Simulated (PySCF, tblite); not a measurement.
# C₆H₉BCl₂O: geometry, infrared bands and NMR shifts

Aim: predict the infrared bands and NMR shifts of C₆H₉BCl₂O (`C=C(C(C)=O)[C@H](C)B(Cl)Cl`).

The runs use tblite 0.8.0 and PySCF 2.14.0, with density-fitted response routines of our own; the level of theory stands in each step. All values are computed, except where a source is named. Atoms count from 0, in the outputs and in this text.

## (1) The starting structure

19 atoms, charge 0, multiplicity 1; geometry from: force field or distance geometry start.

Bonds of the start (Å): C0–C1 1.34, C1–C2 1.46, C2–C3 1.48, C2–O4 1.26, C1–C5 1.49, C5–C6 1.50, C5–B7 1.57, B7–Cl8 1.84, B7–Cl9 1.85, C0–H10 1.09, C0–H11 1.10, C3–H12 1.14, C3–H13 1.11, C3–H14 1.11, C5–H15 1.11, C6–H16 1.12, C6–H17 1.10, C6–H18 1.11.

## (2) Geometry optimisation with GFN2-xTB

The job: settings as JSON, then the geometry in Å.

```
{"job": {"kind": "relax", "xc": "GFN2-xTB", "basis": "xTB"}, "charge": 0, "multiplicity": 1}
C      0.577800    -1.365500     0.525200
C      0.274400    -0.233800    -0.124000
C      1.299200     0.735000    -0.506200
C      2.706300     0.436200    -0.170800
O      1.020700     1.804400    -1.109300
C     -1.161100     0.017700    -0.437900
C     -1.665800     1.285300     0.190000
B     -2.064000    -1.168900     0.049100
Cl    -2.893300    -1.228800     1.688300
Cl    -2.078400    -2.712800    -0.965600
H      1.602000    -1.625400     0.796700
H     -0.193200    -2.090400     0.819800
H      2.739300     0.228600     0.949200
H      3.379200     1.291200    -0.405000
H      3.094300    -0.424000    -0.747200
H     -1.259700     0.167500    -1.532400
H     -2.755100     1.208500     0.426000
H     -1.561600     2.109900    -0.534400
H     -1.070600     1.574500     1.081100
```

Run with:

```console
$ OMP_NUM_THREADS=1 python probes_run.py task.json out
```

One launch serves the whole session: the jobs run in the order shown.

The log of the run:

```text
step      E/eV     max force
  0    -866.11856    3.782
  1    -866.42385    3.876
  2    -866.60907    0.972
  3    -866.66608    0.521
  4    -866.69903    0.526
  5    -866.71545    0.453
  6    -866.73514    0.322
  7    -866.74722    0.252
  8    -866.75654    0.316
  9    -866.76350    0.246
 10    -866.77043    0.238
 11    -866.77814    0.245
 12    -866.78688    0.267
 13    -866.79599    0.266
 14    -866.80437    0.216
 15    -866.81118    0.214
 16    -866.81709    0.179
 17    -866.82325    0.186
 18    -866.82915    0.187
 19    -866.83394    0.171
 20    -866.83800    0.156
 21    -866.84208    0.202
 22    -866.84660    0.211
 23    -866.85165    0.178
 24    -866.85679    0.144
 25    -866.86154    0.143
 26    -866.86553    0.137
 27    -866.86872    0.125
 28    -866.87166    0.121
 29    -866.87499    0.122
 30    -866.87878    0.151
 31    -866.88299    0.164
 32    -866.88781    0.185
 33    -866.89356    0.205
 34    -866.89959    0.174
 35    -866.90506    0.133
 36    -866.90979    0.130
 37    -866.91430    0.176
 38    -866.91417    0.336
 39    -866.92149    0.178
 40    -866.92407    0.142
 41    -866.92914    0.183
 42    -866.93166    0.191
 43    -866.93831    0.159
 44    -866.94168    0.102
 45    -866.94329    0.115
 46    -866.94451    0.188
 47    -866.94601    0.143
 48    -866.95000    0.134
 49    -866.95105    0.105
 50    -866.95276    0.091
 51    -866.95387    0.099
 52    -866.95534    0.097
 53    -866.95651    0.118
 54    -866.95746    0.079
 55    -866.95824    0.060
 56    -866.95895    0.063
 57    -866.95973    0.090
 58    -866.96061    0.117
 59    -866.96153    0.090
 60    -866.96227    0.062
 61    -866.96285    0.046
 62    -866.96332    0.055
 63    -866.96378    0.066
 64    -866.96432    0.060
 65    -866.96494    0.059
 66    -866.96560    0.071
 67    -866.96626    0.067
 68    -866.96691    0.069
 69    -866.96763    0.066
 70    -866.96838    0.071
 71    -866.96907    0.074
 72    -866.96962    0.058
 73    -866.97021    0.070
 74    -866.97099    0.076
 75    -866.97199    0.080
 76    -866.97292    0.094
 77    -866.97365    0.076
 78    -866.97416    0.057
 79    -866.97465    0.062
 80    -866.97527    0.061
 81    -866.97611    0.076
 82    -866.97708    0.098
 83    -866.97836    0.111
 84    -866.97972    0.111
 85    -866.98083    0.071
 86    -866.98144    0.103
 87    -866.98207    0.090
 88    -866.98272    0.076
 89    -866.98425    0.051
 90    -866.98489    0.052
 91    -866.98590    0.059
 92    -866.98641    0.046
 93    -866.98684    0.038
 94    -866.98714    0.046
 95    -866.98738    0.043
 96    -866.98755    0.037
 97    -866.98771    0.029
 98    -866.98787    0.029
 99    -866.98807    0.031
100    -866.98827    0.034
101    -866.98846    0.035
102    -866.98869    0.039
103    -866.98893    0.037
104    -866.98918    0.041
105    -866.98948    0.041
106    -866.98995    0.051
107    -866.99077    0.086
108    -866.99198    0.111
109    -866.99342    0.240
110    -866.99496    0.202
111    -866.99680    0.104
112    -866.99802    0.093
113    -867.00022    0.149
114    -867.00208    0.121
115    -867.00309    0.084
116    -867.00369    0.060
117    -867.00416    0.054
118    -867.00514    0.063
119    -867.00608    0.090
120    -867.00743    0.071
121    -867.00846    0.104
122    -867.00920    0.097
123    -867.01018    0.068
124    -867.01133    0.079
125    -867.01217    0.084
126    -867.01273    0.052
127    -867.01310    0.064
128    -867.01330    0.036
129    -867.01354    0.041
130    -867.01379    0.042
131    -867.01431    0.044
132    -867.01452    0.072
133    -867.01505    0.087
134    -867.01570    0.068
135    -867.01621    0.054
136    -867.01678    0.055
137    -867.01717    0.101
138    -867.01762    0.084
139    -867.01841    0.044
140    -867.01879    0.039
141    -867.01904    0.073
142    -867.01928    0.086
143    -867.01960    0.072
144    -867.01981    0.051
145    -867.01996    0.037
146    -867.02017    0.027
147    -867.02033    0.021
148    -867.02047    0.022
149    -867.02056    0.019
150    -867.02063    0.016
151    -867.02067    0.011
152    -867.02070    0.011
153    -867.02072    0.012
154    -867.02074    0.013
155    -867.02078    0.014
156    -867.02083    0.015
157    -867.02089    0.021
158    -867.02096    0.023
159    -867.02105    0.019
160    -867.02116    0.021
161    -867.02129    0.022
162    -867.02141    0.026
163    -867.02150    0.023
164    -867.02159    0.022
165    -867.02169    0.023
166    -867.02177    0.019
167    -867.02183    0.015
168    -867.02188    0.014
169    -867.02192    0.015
170    -867.02196    0.014
171    -867.02200    0.014
172    -867.02204    0.015
173    -867.02209    0.020
174    -867.02214    0.023
175    -867.02221    0.020
176    -867.02230    0.016
177    -867.02238    0.017
178    -867.02245    0.016
179    -867.02250    0.012
180    -867.02253    0.010
```

Relaxation path: (not every step is listed)

```tsv
step	energy from step 0 (eV)	largest force (eV/Å)
0	0.0000	3.7816
1	-0.3053	3.8757
2	-0.4905	0.9720
3	-0.5475	0.5212
4	-0.5805	0.5265
5	-0.5969	0.4534
6	-0.6166	0.3220
7	-0.6287	0.2517
8	-0.6380	0.3155
24	-0.7382	0.1445
40	-0.8055	0.1415
56	-0.8404	0.0635
72	-0.8511	0.0582
88	-0.8642	0.0761
104	-0.8706	0.0412
120	-0.8889	0.0714
136	-0.8982	0.0550
152	-0.9021	0.0109
168	-0.9033	0.0140
175	-0.9036	0.0199
176	-0.9037	0.0164
177	-0.9038	0.0168
178	-0.9039	0.0157
179	-0.9039	0.0122
180	-0.9040	0.0098
```

Distances of close pairs at the start and the end, largest changes first:

```tsv
bond	before (Å)	after (Å)	change (Å)
B7–Cl9	1.848	1.721	-0.126
B7–Cl8	1.838	1.716	-0.122
C3–H12	1.140	1.087	-0.053
C2–O4	1.259	1.211	-0.048
C5–C6	1.502	1.539	+0.037
C6–H16	1.117	1.086	-0.031
C1–C2	1.461	1.492	+0.031
C2–C3	1.477	1.506	+0.029
```

The final coordinates are the input of the step that follows.

## (3) Vibrational analysis with GFN2-xTB

The job: settings as JSON, then the geometry in Å.

```
{"job": {"kind": "ir", "xc": "GFN2-xTB", "basis": "xTB"}, "charge": 0, "multiplicity": 1}
C      0.685543    -0.885698     1.090199
C      0.297584    -0.144982     0.055692
C      1.252504     0.452916    -0.921918
C      2.724744     0.278998    -0.655737
O      0.849407     1.049878    -1.895726
C     -1.162205     0.149081    -0.218730
C     -1.732786     1.077448     0.868460
B     -2.036011    -1.155410    -0.497360
Cl    -3.740064    -1.138521    -0.298974
Cl    -1.296683    -2.604297    -1.059955
H      1.716765    -1.097547     1.307513
H     -0.036368    -1.320536     1.761596
H      2.979034     0.636261     0.338632
H      3.288870     0.837126    -1.398653
H      2.986878    -0.774163    -0.727836
H     -1.168542     0.727884    -1.157390
H     -2.755311     1.354107     0.628391
H     -1.134659     1.982563     0.937534
H     -1.728502     0.584143     1.836800
```

The log of the run:

```text
mode    cm-1     km/mol
  1      17.6      0.16
  2      21.2      0.29
  3      40.7      5.08
  4     107.6      1.62
  5     150.6      3.35
  6     176.1      2.36
  7     187.5      0.67
  8     204.0      1.62
  9     244.8      1.79
 10     260.2      2.51
 11     300.9      7.99
 12     351.2      0.97
 13     389.5      3.96
 14     417.9      2.08
 15     490.7      4.51
 16     543.5     10.41
 17     609.7     14.88
 18     655.1      8.64
 19     688.4      2.63
 20     752.6     30.86
 21     785.6     78.67
 22     886.1     30.60
 23     916.5     16.55
 24     954.6     86.12
 25     986.4     17.21
 26     994.2     37.97
 27    1007.9     11.30
 28    1063.9     33.86
 29    1111.1     14.31
 30    1114.2     14.08
 31    1199.5    177.38
 32    1241.3     19.17
 33    1295.4     16.78
 34    1362.9     33.86
 35    1399.1     11.09
 36    1410.1      9.42
 37    1458.9      5.30
 38    1462.0      9.80
 39    1494.5     11.09
 40    1496.7      6.29
 41    1674.1     30.85
 42    1727.2    228.92
 43    2855.3     43.61
 44    3031.1      6.33
 45    3040.4     17.71
 46    3040.6     13.49
 47    3045.7     16.17
 48    3054.3     21.06
 49    3055.9      9.31
 50    3107.6     12.99
 51    3143.6     15.98
```

Hardware: 1 thread of Arm Neoverse V1, shared host.

The strongest bands and the atoms that carry them (share of the mass-weighted mode):

```tsv
cm⁻¹	km/mol	atoms
786	78.7	B7 45 %
955	86.1	B7 36 %, C5 13 %, H17 13 %, H16 12 %
994	38.0	H12 35 %, C2 23 %, C3 17 %, H14 11 %
1064	33.9	C5 21 %, C6 15 %, H16 11 %
1200	177.4	C2 30 %, H15 30 %, C5 13 %
1363	33.9	H14 29 %, H12 28 %, H13 22 %, C3 21 %
1727	228.9	C2 58 %, O4 36 %
2855	43.6	H15 93 %
```

## (4) NMR shieldings: PBE0/pcSseg-1

Settings changed since step 3:

```diff
@@ -1,2 +1,2 @@
-{"job": {"kind": "ir", "xc": "GFN2-xTB", "basis": "xTB"}, "charge": 0, "multiplicity": 1}
+{"job": {"kind": "nmr", "xc": "PBE0", "basis": "pcSseg-1"}, "charge": 0, "multiplicity": 1}
 C      0.685543    -0.885698     1.090199
```

Level: GIAO PBE0/pcSseg-1 NMR shielding, non-relativistic, gas phase.

The log of the run:

```text
coarse grid: 17520 points
cycle   1  E = -1253.6089021529  dE =  1.402e+00  |g| = 8.236e-01  |ddm| = 4.041e+00
cycle   2  E = -1253.2141490701  dE =  3.948e-01  |g| = 1.632e+00  |ddm| = 2.795e+00
cycle   3  E = -1253.7428382045  dE = -5.287e-01  |g| = 2.212e-01  |ddm| = 2.262e+00
cycle   4  E = -1253.7535878689  dE = -1.075e-02  |g| = 6.597e-02  |ddm| = 2.617e-01
cycle   5  E = -1253.7544808413  dE = -8.930e-04  |g| = 2.290e-02  |ddm| = 8.156e-02
cycle   6  E = -1253.7546025411  dE = -1.217e-04  |g| = 8.625e-03  |ddm| = 2.935e-02
cycle   7  E = -1253.7546203865  dE = -1.785e-05  |g| = 2.328e-03  |ddm| = 9.406e-03
cycle   8  E = -1253.7546215026  dE = -1.116e-06  |g| = 6.193e-04  |ddm| = 2.870e-03
final grid: 161504 points
cycle   9  E = -1253.8218313313  dE = -5.593e-05  |g| = 1.254e-02  |ddm| = 4.566e-02
cycle  10  E = -1253.8217615981  dE =  6.973e-05  |g| = 2.260e-02  |ddm| = 3.025e-02
cycle  11  E = -1253.8218618452  dE = -1.002e-04  |g| = 3.211e-03  |ddm| = 2.259e-02
cycle  12  E = -1253.8218638464  dE = -2.001e-06  |g| = 4.716e-04  |ddm| = 3.287e-03
cycle  13  E = -1253.8218638920  dE = -4.568e-08  |g| = 1.515e-04  |ddm| = 6.041e-04
cycle  14  E = -1253.8218638969  dE = -4.854e-09  |g| = 5.549e-05  |ddm| = 1.914e-04
cycle  15  E = -1253.8218638976  dE = -7.171e-10  |g| = 2.002e-05  |ddm| = 6.807e-05
converged SCF energy = -1253.8218638976

GIAO shielding tensors (ppm)
atom      isotropic    diamagn.    paramagn.     s11        s22        s33       span
  0 C       51.921     255.822    -203.901    -65.008     57.007    163.765    228.774
  1 C       23.400     267.071    -243.671    -87.015     17.844    139.370    226.385
  2 C      -13.960     247.297    -261.257   -101.544    -42.201    101.866    203.410
  3 C      160.535     252.894     -92.359    142.290    149.727    189.588     47.298
  4 O     -324.780     402.947    -727.727   -919.741   -394.894    340.296   1260.037
  5 C      149.685     251.279    -101.594    133.668    143.492    171.895     38.227
  6 C      164.234     245.736     -81.502    145.599    165.494    181.608     36.009
  7 B       35.590     191.017    -155.427    -12.236     35.510     83.495     95.730
  8 Cl     677.525    1147.140    -469.615    370.047    714.183    948.345    578.298
  9 Cl     662.812    1148.574    -485.762    384.327    684.190    919.920    535.593
 10 H       25.242      33.163      -7.920     23.076     24.799     27.852      4.776
 11 H       25.698      32.707      -7.009     20.702     25.171     31.220     10.518
 12 H       29.068      30.602      -1.534     25.126     29.427     32.650      7.524
 13 H       29.466      27.893       1.573     25.826     27.831     34.741      8.915
 14 H       29.029      29.920      -0.892     25.233     29.099     32.753      7.520
 15 H       27.875      33.114      -5.238     23.588     25.792     34.247     10.659
 16 H       29.864      29.878      -0.014     24.804     29.108     35.678     10.874
 17 H       30.660      30.632       0.028     26.069     29.127     36.784     10.715
 18 H       30.842      30.960      -0.118     27.486     29.140     35.901      8.415
```

Run time: 76 s. Hardware: 1 thread of Arm Neoverse V1, shared host; peak memory 0.96 GiB.

Shifts follow as δ = σ(reference) − σ, with reference shieldings (ppm) from runs at the same level and on the same kind of geometry: 1H TMS 31.72, 13C TMS 186.9, 17O H2O 336.1, 11B BF3·OEt2 100.1, 35Cl HCl 950. The references are single molecules in the gas phase, so shifts against H2O, NH3, PH3, H3PO4 or CFCl3 are not on the usual liquid scales and can be off by tens of ppm. Atoms listed in one row are averaged.

```tsv
atoms	environment	σ (ppm)	δ (ppm)	δ scaled to CDCl3
C2	ketone carbonyl carbon	-14.0	200.9	194.1
C1	α carbon of a C=C–C=O unit	23.4	163.5	157.7
C0	β carbon of a C=C–C=O unit	51.9	135.0	129.8
C5	allylic sp3 CH bonded to B	149.7	37.2	34.4
C3	methyl carbon α to a carbonyl	160.5	26.4	23.8
C6	methyl carbon	164.2	22.7	20.2
H10	hydrogen on a β carbon of a C=C–C=O unit	25.24	6.47	6.21
H11	hydrogen on a β carbon of a C=C–C=O unit	25.70	6.02	5.78
H15	hydrogen on an allylic sp3 CH bonded to B	27.88	3.84	3.73
H12, H13, H14	hydrogen on a methyl carbon α to a carbonyl	29.19	2.53	2.49
H16, H17, H18	hydrogen on a methyl carbon	30.46	1.26	1.29
O4	ketone oxygen	-324.8	660.9	–
B7	boron bonded to C, 2 Cl	35.6	64.5	–
Cl8, Cl9	chlorine bonded to B	670	280	–
```

The scaled column applies a straight-line fit of computed shieldings to shifts measured in CDCl3, with any fitted terms for Cl, Br or S neighbours (root-mean-square error 0.16 ppm for H, 1.9 ppm for C).

The run also stored atomic charges by several schemes (e):

```tsv
atoms	Mulliken	IAO	Hirshfeld	ESP fit
C0	0.02	-0.28	-0.08	-0.42
C1	-0.45	-0.03	0.00	-0.27
C2	0.27	0.38	0.17	0.68
C3	-0.25	-0.48	-0.12	-0.61
O4	-0.36	-0.41	-0.22	-0.50
C5	-0.40	-0.27	-0.11	0.52
C6	-0.19	-0.40	-0.12	-0.50
B7	0.50	0.14	0.17	0.02
Cl8, Cl9	-0.17	-0.03	-0.05	-0.09
```

Mayer bond orders: C0–C1 1.94, C1–C2 0.94, C2–C3 1.04, C2–O4 1.97, C1–C5 1.03, C5–C6 1.04, C5–B7 0.96, B7–Cl8 1.18, B7–Cl9 1.19.

## (5) Outcome

| quantity | value |
| --- | --- |
| strongest single infrared mode (GFN2-xTB) | 1727 cm⁻¹, 229 km/mol |
| zero-point energy (GFN2-xTB) | 87.2 kcal/mol |
| 13C shifts against TMS (PBE0/pcSseg-1) | 200.9, 163.5, 135.0, 37.2, 26.4, 22.7 ppm |
| 1H shifts against TMS (PBE0/pcSseg-1, means over atoms taken as alike) | 6.47, 6.02, 3.84, 2.53, 1.26 ppm |
| 17O shifts against H2O (PBE0/pcSseg-1) | 660.9 ppm |
| 11B shifts against BF3·OEt2 (PBE0/pcSseg-1) | 64.5 ppm |
| 35Cl shifts against HCl (PBE0/pcSseg-1, means over atoms taken as alike) | 280 ppm |

**Reading.** Over 180 steps the energy fell by 0.904 eV; of the close pairs, B7–Cl9 changed most, 1.848 to 1.721 Å. No mode is imaginary among the 51: a minimum at this level. The strongest single mode, at 1727 cm⁻¹, moves mainly C2 and O4. GFN2-xTB is a fitted tight-binding method: band positions and strengths are rough. Its intensities can rank the bands wrongly. C2 (ketone carbonyl carbon) lies farthest downfield among carbon, at 200.9 ppm; low-lying n→π* states of the double bond to the heteroatom give a large paramagnetic term (-261 ppm). At PBE0/pcSseg-1: The largest span, 1260 ppm, is at O4, where the paramagnetic term is -728 ppm.
